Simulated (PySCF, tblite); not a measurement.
# C8H10OS: changes of charge, part 3 of 3

tblite 0.8.0 and PySCF 2.14.0. Atoms count from 0.

## 14. Changes of charge: wB97X-D3(BJ)/ma-def2-SVP

This step combines the energies above: geometries from PBE0-D3(BJ)/def2-SVP, zero-point and thermal terms from GFN2-xTB.

Job settings and geometry (Å):

```
{"job": {"kind": "rx", "dirs": [1], "geom": {"xc": "PBE0", "basis": "def2-SVP", "d3": "d3bj", "grid": 1}, "level": {"xc": "wB97X", "basis": "ma-def2-SVP", "d3": "d3bj", "solvents": ["dichloromethane"]}}, "charge": 0, "multiplicity": 1}
C     -2.136367    -1.189966    -1.147277
O     -0.898988    -1.153512    -0.493319
C     -0.454941     0.016430     0.004563
C     -1.138229     1.228660    -0.133773
C     -0.620076     2.395695     0.429508
C      0.583311     2.371687     1.125393
C      1.275842     1.166898     1.246626
C      0.777154    -0.014106     0.696165
S      1.644880    -1.530350     0.979232
C      2.031634    -2.057193    -0.708398
H     -2.958149    -0.865927    -0.485286
H     -2.305828    -2.234299    -1.438110
H     -2.141273    -0.560876    -2.054820
H     -2.086018     1.269488    -0.670983
H     -1.172027     3.331776     0.316148
H      0.989767     3.284457     1.565296
H      2.230684     1.123285     1.775237
H      1.112567    -2.242796    -1.279205
H      2.656511    -1.311905    -1.220417
H      2.597181    -2.994797    -0.613277
```

Output (the driver's rows laid out field by field):

```text
ionisation and electron attachment, wB97X-D3(BJ)/ma-def2-SVP // PBE0-D3(BJ)/def2-SVP

row 1
  change                  oxidation
  charge                  1
  multiplicity            2
  vertical_ev             8.165
  vertical_s2             0.766
  formula                 C8H10OS
  smiles                  CO[C]1C=CC=C/C1=[S+]/C
  kept                    yes
  pieces                  1
  point_group             Cs
  adiabatic_electronic_ev 7.6383
  adiabatic_ev            7.6202
  free_energy_ev          7.61
  s2                      0.774
  bonds_moved             7 8 1.77 1.708; 1 2 1.347 1.315; 2 7 1.413 1.442; 6 7 1.395 1.422
  spin_on                 8 S 0.459; 4 C 0.198; 2 C 0.16; 7 C 0.123
  charge_moved            8 S 0.385; 4 C 0.083
  vertical_back_ev        7.3037
  relaxation_parent_ev    0.3347
  relaxation_ion_ev       0.5266
  reorganisation_ev       0.8613
  solution                solvent dichloromethane, absolute_potential_v 5.979, solvation_parent_kj -21.69, solvation_ion_kj -179.05
```

Run time: 13 min. Hardware: 1 thread of Intel Xeon Platinum 8488C, shared host; peak memory 1.4 GiB.

Energy taken up on oxidation, or given off on reduction (eV; adiabatic with zero-point energy):

| change | product | vertical | adiabatic | free energy | reorganisation | ⟨S²⟩ |
| --- | --- | --- | --- | --- | --- | --- |
| oxidation (multiplicity 2) | CO[C]1C=CC=C/C1=[S+]/C | 8.16 | 7.62 | 7.61 | 0.86 | 0.77 |

On oxidation to multiplicity 2 charge changes most on S8 (+0.39 e), C4 (+0.08 e); the spin sits on S8 (0.46), C4 (0.20), C2 (0.16); the bond C7–S8 goes from 1.770 to 1.708 Å; the absolute potential is 5.98 V in dichloromethane.

## 15. Single point (C₈H₁₀OS): BP86-D3(BJ)/6-31G

Geometry: PBE0-D3(BJ)/def2-SVP.

Settings changed since step 14:

```diff
@@ -1,2 +1,2 @@
-{"job": {"kind": "rx", "dirs": [1], "geom": {"xc": "PBE0", "basis": "def2-SVP", "d3": "d3bj", "grid": 1}, "level": {"xc": "wB97X", "basis": "ma-def2-SVP", "d3": "d3bj", "solvents": ["dichloromethane"]}}, "charge": 0, "multiplicity": 1}
+{"job": {"kind": "sp", "xc": "BP86", "basis": "6-31G", "d3": "d3bj", "grid": 2}, "charge": 0, "multiplicity": 1}
 C     -2.136367    -1.189966    -1.147277
```

Output:

```text
coarse grid: 17600 points
cycle   1  E = -784.2201201170  dE =  1.364e+00  |g| = 6.517e-01  |ddm| = 4.735e+00
cycle   2  E = -784.0546801084  dE =  1.654e-01  |g| = 1.106e+00  |ddm| = 2.167e+00
cycle   3  E = -784.3166573209  dE = -2.620e-01  |g| = 2.118e-01  |ddm| = 1.393e+00
cycle   4  E = -784.3269227810  dE = -1.027e-02  |g| = 4.719e-02  |ddm| = 2.942e-01
cycle   5  E = -784.3273738772  dE = -4.511e-04  |g| = 2.285e-02  |ddm| = 9.778e-02
cycle   6  E = -784.3275148348  dE = -1.410e-04  |g| = 6.605e-03  |ddm| = 3.730e-02
cycle   7  E = -784.3275268732  dE = -1.204e-05  |g| = 3.051e-03  |ddm| = 1.438e-02
cycle   8  E = -784.3275290735  dE = -2.200e-06  |g| = 6.726e-04  |ddm| = 3.742e-03
final grid: 166344 points
cycle   9  E = -784.1978489267  dE = -1.584e-05  |g| = 1.054e-02  |ddm| = 3.588e-02
cycle  10  E = -784.1977787448  dE =  7.018e-05  |g| = 2.015e-02  |ddm| = 3.187e-02
cycle  11  E = -784.1978723561  dE = -9.361e-05  |g| = 3.577e-03  |ddm| = 2.431e-02
cycle  12  E = -784.1978757851  dE = -3.429e-06  |g| = 5.335e-04  |ddm| = 5.226e-03
cycle  13  E = -784.1978758538  dE = -6.871e-08  |g| = 1.871e-04  |ddm| = 9.474e-04
cycle  14  E = -784.1978758373  dE =  1.646e-08  |g| = 6.357e-05  |ddm| = 3.155e-04
cycle  15  E = -784.1978758386  dE = -1.229e-09  |g| = 1.257e-05  |ddm| = 1.065e-04
converged SCF energy = -784.1978758386
```

It took 24 s on 1 thread of Intel Xeon Platinum 8488C, shared host; peak memory 0.68 GiB.

## 16. Single point (C8H10OS+ (doublet)): BP86-D3(BJ)/6-31G

Geometry: PBE0-D3(BJ)/def2-SVP, that of another charge or spin state.

Settings changed since step 15:

```diff
@@ -1,2 +1,2 @@
-{"job": {"kind": "sp", "xc": "BP86", "basis": "6-31G", "d3": "d3bj", "grid": 2}, "charge": 0, "multiplicity": 1}
+{"job": {"kind": "sp", "xc": "BP86", "basis": "6-31G", "d3": "d3bj", "grid": 2}, "charge": 1, "multiplicity": 2}
 C     -2.136367    -1.189966    -1.147277
```

Output:

```text
final grid: 166344 points
cycle   1  E = -783.9220764768  dE =  3.099e-09  |g| = 6.447e-05  |ddm| = 1.530e-04
converged SCF energy = -783.9220764768
```

It took 83 s on 1 thread of Intel Xeon Platinum 8488C, shared host; peak memory 0.69 GiB.

## 17. Single point (C8H10OS): BP86-D3(BJ)/6-31G

Geometry: PBE0-D3(BJ)/def2-SVP, that of another charge or spin state.

Job settings and geometry (Å):

```
{"job": {"kind": "sp", "xc": "BP86", "basis": "6-31G", "d3": "d3bj", "grid": 2}, "charge": 0, "multiplicity": 1}
C     -1.837800    -1.093935    -1.489765
O     -0.580396    -0.933152    -0.842082
C     -0.302451     0.161466    -0.167548
C     -1.183213     1.242743    -0.022519
C     -0.800380     2.357753     0.703565
C      0.473725     2.438634     1.312098
C      1.354498     1.393878     1.187781
C      0.998309     0.229924     0.451964
S      2.229316    -0.954121     0.423754
C      1.717547    -2.398742    -0.504689
H     -2.656256    -1.068016    -0.754898
H     -1.804626    -2.077281    -1.970577
H     -1.981908    -0.313292    -2.251519
H     -2.170698     1.208382    -0.481517
H     -1.499144     3.191253     0.806220
H      0.754213     3.328002     1.878729
H      2.342212     1.440323     1.653593
H      0.836853    -2.866082    -0.046100
H      1.512362    -2.139725    -1.551059
H      2.584310    -3.070914    -0.439979
```

Output:

```text
coarse grid: 17600 points
cycle   1  E = -784.1983675940  dE =  1.426e+00  |g| = 6.715e-01  |ddm| = 4.718e+00
cycle   2  E = -784.0214432217  dE =  1.769e-01  |g| = 1.119e+00  |ddm| = 2.136e+00
cycle   3  E = -784.2998933582  dE = -2.785e-01  |g| = 2.094e-01  |ddm| = 1.394e+00
cycle   4  E = -784.3109558061  dE = -1.106e-02  |g| = 5.384e-02  |ddm| = 3.139e-01
cycle   5  E = -784.3115296097  dE = -5.738e-04  |g| = 3.169e-02  |ddm| = 1.075e-01
cycle   6  E = -784.3117852728  dE = -2.557e-04  |g| = 9.287e-03  |ddm| = 4.609e-02
cycle   7  E = -784.3118107020  dE = -2.543e-05  |g| = 2.498e-03  |ddm| = 1.613e-02
cycle   8  E = -784.3118125159  dE = -1.814e-06  |g| = 8.355e-04  |ddm| = 4.925e-03
final grid: 166344 points
cycle   9  E = -784.1824749168  dE = -3.141e-05  |g| = 9.330e-03  |ddm| = 4.460e-02
cycle  10  E = -784.1824339270  dE =  4.099e-05  |g| = 1.578e-02  |ddm| = 2.637e-02
cycle  11  E = -784.1824960665  dE = -6.214e-05  |g| = 2.334e-03  |ddm| = 1.823e-02
cycle  12  E = -784.1824973947  dE = -1.328e-06  |g| = 4.809e-04  |ddm| = 3.338e-03
cycle  13  E = -784.1824974075  dE = -1.285e-08  |g| = 1.821e-04  |ddm| = 7.926e-04
cycle  14  E = -784.1824974166  dE = -9.103e-09  |g| = 6.597e-05  |ddm| = 3.241e-04
converged SCF energy = -784.1824974166
```

It took 25 s on 1 thread of Intel Xeon Platinum 8488C, shared host; peak memory 0.67 GiB.

## 18. Single point (C₈H₁₀OS+ (doublet), CO[C]1C=CC=C/C1=[S+]/C): BP86-D3(BJ)/6-31G

Geometry: PBE0-D3(BJ)/def2-SVP.

Settings changed since step 17:

```diff
@@ -1,2 +1,2 @@
-{"job": {"kind": "sp", "xc": "BP86", "basis": "6-31G", "d3": "d3bj", "grid": 2}, "charge": 0, "multiplicity": 1}
+{"job": {"kind": "sp", "xc": "BP86", "basis": "6-31G", "d3": "d3bj", "grid": 2}, "charge": 1, "multiplicity": 2}
 C     -1.837800    -1.093935    -1.489765
```

Output:

```text
final grid: 166344 points
cycle   1  E = -783.8471881875  dE =  5.529e-02  |g| = 3.330e-01  |ddm| = 9.554e-01
cycle   2  E = -783.4594090720  dE =  3.878e-01  |g| = 7.893e-01  |ddm| = 1.756e+00
cycle   3  E = -783.9173886613  dE = -4.580e-01  |g| = 1.431e-01  |ddm| = 1.284e+00
cycle   4  E = -783.9259855411  dE = -8.597e-03  |g| = 8.029e-02  |ddm| = 2.857e-01
cycle   5  E = -783.9298173235  dE = -3.832e-03  |g| = 3.637e-02  |ddm| = 1.493e-01
cycle   6  E = -783.9305006026  dE = -6.833e-04  |g| = 1.489e-02  |ddm| = 6.918e-02
cycle   7  E = -783.9306420526  dE = -1.415e-04  |g| = 3.505e-03  |ddm| = 2.352e-02
cycle   8  E = -783.9306468236  dE = -4.771e-06  |g| = 2.176e-03  |ddm| = 5.722e-03
cycle   9  E = -783.9306498003  dE = -2.977e-06  |g| = 4.670e-04  |ddm| = 3.278e-03
cycle  10  E = -783.9306499015  dE = -1.012e-07  |g| = 3.173e-04  |ddm| = 9.185e-04
cycle  11  E = -783.9306500085  dE = -1.070e-07  |g| = 1.462e-04  |ddm| = 5.818e-04
cycle  12  E = -783.9306500221  dE = -1.359e-08  |g| = 9.324e-05  |ddm| = 2.747e-04
cycle  13  E = -783.9306500270  dE = -4.950e-09  |g| = 3.387e-05  |ddm| = 1.821e-04
converged SCF energy = -783.9306500270
```

It took 38 s on 1 thread of Intel Xeon Platinum 8488C, shared host; peak memory 0.67 GiB.

## 19. Changes of charge: BP86-D3(BJ)/6-31G

This step combines the energies above: geometries from PBE0-D3(BJ)/def2-SVP, zero-point and thermal terms from GFN2-xTB.

Job settings and geometry (Å):

```
{"job": {"kind": "rx", "dirs": [1], "geom": {"xc": "PBE0", "basis": "def2-SVP", "d3": "d3bj", "grid": 1}, "level": {"xc": "BP86", "basis": "6-31G", "d3": "d3bj"}}, "charge": 0, "multiplicity": 1}
C     -2.136367    -1.189966    -1.147277
O     -0.898988    -1.153512    -0.493319
C     -0.454941     0.016430     0.004563
C     -1.138229     1.228660    -0.133773
C     -0.620076     2.395695     0.429508
C      0.583311     2.371687     1.125393
C      1.275842     1.166898     1.246626
C      0.777154    -0.014106     0.696165
S      1.644880    -1.530350     0.979232
C      2.031634    -2.057193    -0.708398
H     -2.958149    -0.865927    -0.485286
H     -2.305828    -2.234299    -1.438110
H     -2.141273    -0.560876    -2.054820
H     -2.086018     1.269488    -0.670983
H     -1.172027     3.331776     0.316148
H      0.989767     3.284457     1.565296
H      2.230684     1.123285     1.775237
H      1.112567    -2.242796    -1.279205
H      2.656511    -1.311905    -1.220417
H      2.597181    -2.994797    -0.613277
```

Output (the driver's rows laid out field by field):

```text
ionisation and electron attachment, BP86-D3(BJ)/6-31G // PBE0-D3(BJ)/def2-SVP

row 1
  change                  oxidation
  charge                  1
  multiplicity            2
  vertical_ev             7.5049
  vertical_s2             0.752
  formula                 C8H10OS
  smiles                  CO[C]1C=CC=C/C1=[S+]/C
  kept                    yes
  pieces                  1
  point_group             Cs
  adiabatic_electronic_ev 7.2716
  adiabatic_ev            7.2534
  free_energy_ev          7.2433
  s2                      0.752
  bonds_moved             7 8 1.77 1.708; 1 2 1.347 1.315; 2 7 1.413 1.442; 6 7 1.395 1.422
  spin_on                 8 S 0.392; 4 C 0.155; 7 C 0.14; 1 O 0.133
  charge_moved            8 S 0.344
  vertical_back_ev        6.8531
  relaxation_parent_ev    0.4185
  relaxation_ion_ev       0.2333
  reorganisation_ev       0.6518
```

It took 2.8 min on 1 thread of Intel Xeon Platinum 8488C, shared host; peak memory 0.67 GiB.

Energy taken up on oxidation, or given off on reduction (eV; adiabatic with zero-point energy):

| change | product | vertical | adiabatic | free energy | reorganisation | ⟨S²⟩ |
| --- | --- | --- | --- | --- | --- | --- |
| oxidation (multiplicity 2) | CO[C]1C=CC=C/C1=[S+]/C | 7.50 | 7.25 | 7.24 | 0.65 | 0.75 |

On oxidation to multiplicity 2 charge changes most on S8 (+0.34 e); the spin sits on S8 (0.39), C4 (0.15), C7 (0.14); the bond C7–S8 goes from 1.770 to 1.708 Å.

## 20. Summary of results

This closing draws on all 3 parts.

| quantity | value |
| --- | --- |
| strongest single infrared mode (GFN2-xTB) | 1259 cm⁻¹, 106 km/mol |
| zero-point energy (GFN2-xTB) | 98.3 kcal/mol |
| point group | C1 |
| rotational constants (main isotopes) | 1.46, 1.10, 0.68 GHz |
| ionisation energy (wB97X-D3(BJ)/ma-def2-SVP) | vertical 8.16 eV, adiabatic 7.62 eV |
| ionisation energy (BP86-D3(BJ)/6-31G) | vertical 7.50 eV, adiabatic 7.25 eV |

In words: All 54 modes are real, so the xTB geometry is a minimum. The strongest single mode, at 1259 cm⁻¹, is carried by C2, H13, H14, O1. Unscaled tight-binding wavenumbers are off by several per cent, some by more. Its intensities can rank the bands wrongly. Over 5 steps the energy fell by 0.060 eV; of the close pairs, O1–C2 changed most, 1.361 to 1.347 Å (PBE0/def2-SVP). No frequency check was run at this level, so the end point may be a saddle. At wB97X-D3(BJ)/ma-def2-SVP, relaxation with the zero-point term after oxidation moves the energy taken up from 8.16 eV (vertical) to 7.62 eV (adiabatic, with zero-point energy).
